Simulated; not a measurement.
# YbZn3P3: a trial structure relaxed, part 2 of 2

Aim: relax a trial structure of YbZn3P3 and see where it ends.

DFT PBE, scalar-relativistic, plane waves, PAW. Earlier steps stand in the parts before.

### 4 Spin check on a coarse mesh

input.yaml reads:

```yaml
crystal:
  lattice:
    - [5.293022344, 0.0, 0.0]
    - [0.0, 5.293022344, 0.0]
    - [0.0, 0.0, 5.293022344]
  atoms:
    - { symbol: Yb, position: [0.0, 0.0, 0.0], spin: 1.0 }
    - { symbol: Zn, position: [0.5, 0.0, 0.0] }
    - { symbol: Zn, position: [0.0, 0.5, 0.0] }
    - { symbol: Zn, position: [0.0, 0.0, 0.5] }
    - { symbol: P, position: [0.0, 0.5, 0.5] }
    - { symbol: P, position: [0.5, 0.0, 0.5] }
    - { symbol: P, position: [0.5, 0.5, 0.0] }
basis:
  ecutwfc: 420
kpoints:
  mp_grid: { grid: [4, 4, 4] }
hamiltonian:
  xc: pbe
scf:
  occupations: { method: gaussian, width: 0.1 }
  lower_state_search: "off"
output:
  forces: true
  stress: true
  eigenvalues: true
  populations: true
magnetization:
  spin_polarized: true
```

The run is started by

```bash
$ dft run input.yaml --threads 1 --pin off --max-ram 2048MiB --backend cpu --events-out ev --progress --plain --runs-dir out
```

Log (excerpt; [...] marks lines left out):

```text
[...]
SCF converged after 38 iterations
Magnetization: 0.1163 μB (37.5581 up, 37.4419 down)
Absolute magnetization: 0.1177 μB (∫|ρ↑−ρ↓|, with the PAW one-centre terms)
Spin contamination: 0.0029 ħ² per cell (⟨S²⟩ above its minimum at these occupations)
[...]
        0.000000       0.000000       0.090237
  P = ⅓ Tr σ = 0.0902 GPa (0.902 kbar)
--- Band table (eV; the first three rows and the last of 20) ---
[...]
--- Löwdin populations: 7 sites ---
  site symbol       q [e]    m [muB]
     0     Yb     25.2709     0.0028
     1     Zn     10.8335    -0.0006
     2     Zn     10.8335    -0.0006
     3     Zn     10.8335    -0.0006
     4      P      5.5353     0.0381
     5      P      5.5353     0.0381
     6      P      5.5353     0.0381
  spilling = 0.008303 (of n_electrons = 75.000000)
```

Wall time 35 s (1 thread of Arm Neoverse V2, shared host); peak memory 0.47 GiB.

Per atom:

| atom | moment in the atom's sphere (μB) | Löwdin electrons |
| --- | --- | --- |
| Yb1 | 0.00 | 25.27 |
| Zn2 | 0.00 | 10.83 |
| Zn3 | 0.00 | 10.83 |
| Zn4 | 0.00 | 10.83 |
| P5 | 0.02 | 5.54 |
| P6 | 0.02 | 5.54 |
| P7 | 0.02 | 5.54 |

The Löwdin counts miss 0.62 of the 75 electrons, which the atomic orbitals do not span, so they are no charges.

The same cell is solved with trial moments on Yb. The largest site moment that stays is 0.02 μB and the cell's total 0.12 μB. The workflow keeps spin only above 0.25 μB on a site, so the next run goes without spin.

### 5 Final relaxation

The end of the coarse run is made exact in the group found at a tolerance of 0.06 Å and reduced to its primitive cell.

input.yaml reads:

```yaml
crystal:
  lattice:
    - [5.293022344, 0.0, 0.0]
    - [0.0, 5.293022344, 0.0]
    - [0.0, 0.0, 5.293022344]
  atoms:
    - { symbol: Yb, position: [0.0, 0.0, 0.0] }
    - { symbol: Zn, position: [0.5, 0.0, 0.0] }
    - { symbol: Zn, position: [0.0, 0.5, 0.0] }
    - { symbol: Zn, position: [0.0, 0.0, 0.5] }
    - { symbol: P, position: [0.0, 0.5, 0.5] }
    - { symbol: P, position: [0.5, 0.0, 0.5] }
    - { symbol: P, position: [0.5, 0.5, 0.0] }
basis:
  ecutwfc: 420
kpoints:
  mp_grid: { grid: [8, 8, 8] }
hamiltonian:
  xc: pbe
scf:
  occupations: { method: gaussian, width: 0.1 }
output:
  forces: true
  stress: true
  eigenvalues: true
  write_density: true
  write_potential: true
  elf: true
  volumetric_format: npy
relax:
  adjacent_minimum: "off"
  f_tol: 0.01
  max_steps: 80
  cell: { stress_tol: 0.05 }
```

The run is started by

```bash
$ dft run input.yaml --threads 1 --pin off --max-ram 2048MiB --backend cpu --events-out ev --progress --plain --runs-dir out
```

Log (excerpt; [...] marks lines left out):

```text
Warning: RAYON_NUM_THREADS=1 ignored (pool sized by the plan → 1); use --threads N
[...]
[... 5 set-up lines as earlier in the session ...]
[...]
Crystal: 7 atoms, lattice volume = 148.290 Å³
[...]
  cell:  # Å, volume = 148.2898 Å³
    - [5.293022344, 0.0, 0.0]
    - [0.0, 5.293022344, 0.0]
    - [0.0, 0.0, 5.293022344]
  atoms:
    - { symbol: Yb, position: [0.0, 0.0, 0.0] }
    - { symbol: Zn, position: [0.5, 0.0, 0.0] }
    - { symbol: Zn, position: [0.0, 0.5, 0.0] }
    - { symbol: Zn, position: [0.0, 0.0, 0.5] }
    - { symbol: P, position: [0.0, 0.5, 0.5] }
    - { symbol: P, position: [0.5, 0.0, 0.5] }
    - { symbol: P, position: [0.5, 0.5, 0.0] }
```

Run time: 36 s. Hardware: 1 thread of Arm Neoverse V2, shared host; peak memory 0.51 GiB.

Step by step:

```csv
step,energy from step 1 (eV/cell),largest force component (eV/Å),pressure (GPa),volume (Å³)
1,0.0000,0.0000,0.02,148.29
2,0.0000,0.0000,0.02,148.29
```

Step 1 is the start. Step 2 repeats the geometry before it on a plane-wave basis chosen anew for that cell, so its energy need not be comparable with the rows above.

|  | before | after | change |
| --- | --- | --- | --- |
| a (Å) | 5.293 | 5.293 | 0.0 % |
| b (Å) | 5.293 | 5.293 | 0.0 % |
| c (Å) | 5.293 | 5.293 | 0.0 % |
| volume (Å³/atom) | 21.18 | 21.18 | 0.0 % |
| shortest distance (Å) | 2.647 | 2.647 | 0.0 % |
| space group (0.01 Å) | Pm-3m | Pm-3m | same |

The run keeps the 48 symmetry operations of the start, so it could not have lowered the symmetry.

Density in a lattice plane of the grid's cell (edges 5.29 and 5.29 Å, at 0.000 of the third edge), which holds Yb and Zn and P.

Values in e/Å³, 12 rows by 12 columns:
```
15.47  6.13  0.76  0.21  0.37  2.03  6.88  2.03  0.37  0.21  0.76  6.13
 1.44  0.76  0.22  0.12  0.18  0.38  0.56  0.38  0.18  0.12  0.22  0.76
 0.30  0.21  0.12  0.11  0.15  0.24  0.30  0.24  0.15  0.11  0.12  0.21
 0.58  0.37  0.18  0.15  0.24  0.45  0.57  0.45  0.24  0.15  0.18  0.37
 7.84  2.03  0.38  0.24  0.45  0.65  0.49  0.65  0.45  0.24  0.38  2.03
41.06  6.88  0.56  0.30  0.57  0.49  0.06  0.49  0.57  0.30  0.56  6.88
 7.84  2.03  0.38  0.24  0.45  0.65  0.49  0.65  0.45  0.24  0.38  2.03
 0.58  0.37  0.18  0.15  0.24  0.45  0.57  0.45  0.24  0.15  0.18  0.37
 0.30  0.21  0.12  0.11  0.15  0.24  0.30  0.24  0.15  0.11  0.12  0.21
 1.44  0.76  0.22  0.12  0.18  0.38  0.56  0.38  0.18  0.12  0.22  0.76
15.47  6.13  0.76  0.21  0.37  2.03  6.88  2.03  0.37  0.21  0.76  6.13
41.12 15.47  1.44  0.30  0.58  7.84 41.06  7.84  0.58  0.30  1.44 15.47
```
Columns run along the first of these edges and rows up along the second, over one cell in 12 and 12 even steps from the bottom left corner. Atoms in the plane (fractional): Yb at (0.00, 0.00), Zn at (0.50, 0.00), Zn at (0.00, 0.50), P at (0.50, 0.50).

ELF in the same plane.

Ten even steps from '0' (0.00) to '9' (0.83):
```
899852223100000132225899
998631222210001222213689
775311122222222222111357
332111123333333332111123
222112234555555543221122
223333346789998764333332
222223468999999986432222
001223579997579997532210
000123589951015998532100
000123589930003998532100
000123589951015998532100
001223579997579997532210
222223468999999986432222
223333346789998764333332
222112234555555543221122
332111123333333332111123
775311122222222222111357
998631222210001222213689
899852223100000132225899
789863223100000132236898
```
Columns run along the first of these edges and rows up along the second, over one cell in 24 and 20 even steps from the bottom left corner. Atoms in the plane (fractional): Yb at (0.00, 0.00), Zn at (0.50, 0.00), Zn at (0.00, 0.50), P at (0.50, 0.50).

Both are smooth fields of the valence electrons: close to the nuclei they are not physical.

Outside the cores ELF peaks at 0.84 in the shell around P, 0.8 Å from P.

### 6 Changed: ecutwfc 250 eV

Changes to input.yaml since step 5:

```diff
@@ -14,3 +14,3 @@
 basis:
-  ecutwfc: 420
+  ecutwfc: "250 eV"
 kpoints:
@@ -23,12 +23,3 @@
   forces: true
+  eigenvalues: true
   stress: true
-  eigenvalues: true
-  write_density: true
-  write_potential: true
-  elf: true
-  volumetric_format: npy
-relax:
-  adjacent_minimum: "off"
-  f_tol: 0.01
-  max_steps: 80
-  cell: { stress_tol: 0.05 }
```

The run is started by

```bash
$ dft run input.yaml --threads 1 --pin off --max-ram 2048MiB --backend cpu --events-out ev --progress --plain --runs-dir out
```

Log (excerpt; [...] marks lines left out):

```text
Warning: basis.ecutwfc = 250 eV is below the records' recommended 420 eV, and the density's cutoff is lower with it unless basis.ecutrho_ratio is high enough to keep the records' density cutoff: compare with a run at a higher cutoff
Warning: RAYON_NUM_THREADS=1 ignored (pool sized by the plan → 1); use --threads N
[...]
[... 3 set-up lines as earlier in the session ...]
[...]
  atom   1  Yb    -0.00000000     0.00000000    -0.00000000
  atom   2  Zn     0.00000000    -0.00000000     0.00000000
  atom   3  Zn     0.00000000    -0.00000000     0.00000000
  atom   4  Zn     0.00000000     0.00000000    -0.00000000
  atom   5  P      0.00000000    -0.00000000    -0.00000000
  atom   6  P     -0.00000000    -0.00000000     0.00000000
  atom   7  P     -0.00000000    -0.00000000     0.00000000
[...]
--- Stress (GPa, compression-positive) ---
        0.941559       0.000000       0.000000
        0.000000       0.941559      -0.000000
        0.000000       0.000000       0.941559
  P = ⅓ Tr σ = 0.9416 GPa (9.416 kbar)
--- Band table (eV; the first three rows and the last of 35) ---
[...]
```

It took 12 s on 1 thread of Arm Neoverse V2, shared host; peak memory 0.39 GiB.

| run | ending | energy change | pressure (GPa) | gap (eV) | force (eV/Å) | cycles | time |
| --- | --- | --- | --- | --- | --- | --- | --- |
| step 5 | converged | 0 | 0.0 | 0.00 | 0.00 | - | 36 s |
| variant | converged | +735.8 meV/atom | 0.9 | 0.00 | 0.00 | 16 | 12 s |

Changing the cutoff moves the energy by +735.8 meV/atom, and the pressure goes from 0.0 to 0.9 GPa. The lower cutoff gives the higher energy: the smaller basis describes the state less well. The log warns that the cutoff is under what these potentials recommend, so the shift is basis error. These settings are too coarse to quote as the system's properties.

### 7 What came out

What follows sums up all 2 parts. Changes of volume or cell count from the first structure of part 1.

```
                              quantity                                                                      value
symmetry at the end (tolerance 0.05 Å)                                                space group Pm-3m (No. 221)
                     conventional cell  a = 5.293 Å, b = 5.293 Å, c = 5.293 Å, α = 90.00°, β = 90.00°, γ = 90.00°
                                volume                                                              21.18 Å³/atom
     energy over the elements, black P                                                              +0.67 eV/atom
                       gap on the mesh                                                               none (metal)
```

What this shows: The space group Pm-3m (No. 221) is kept, and the volume per atom grows by 7.0 % from the first guess. With a positive formation energy it can't be a ground state. No finished test with a distortion of lower symmetry is shown, so the end may be a saddle point. The runs treat Yb without spin-orbit coupling. Where the f shell of Ce or Yb is open, it has no Hubbard U here, which places its levels poorly. Other magnetic orders were not searched.
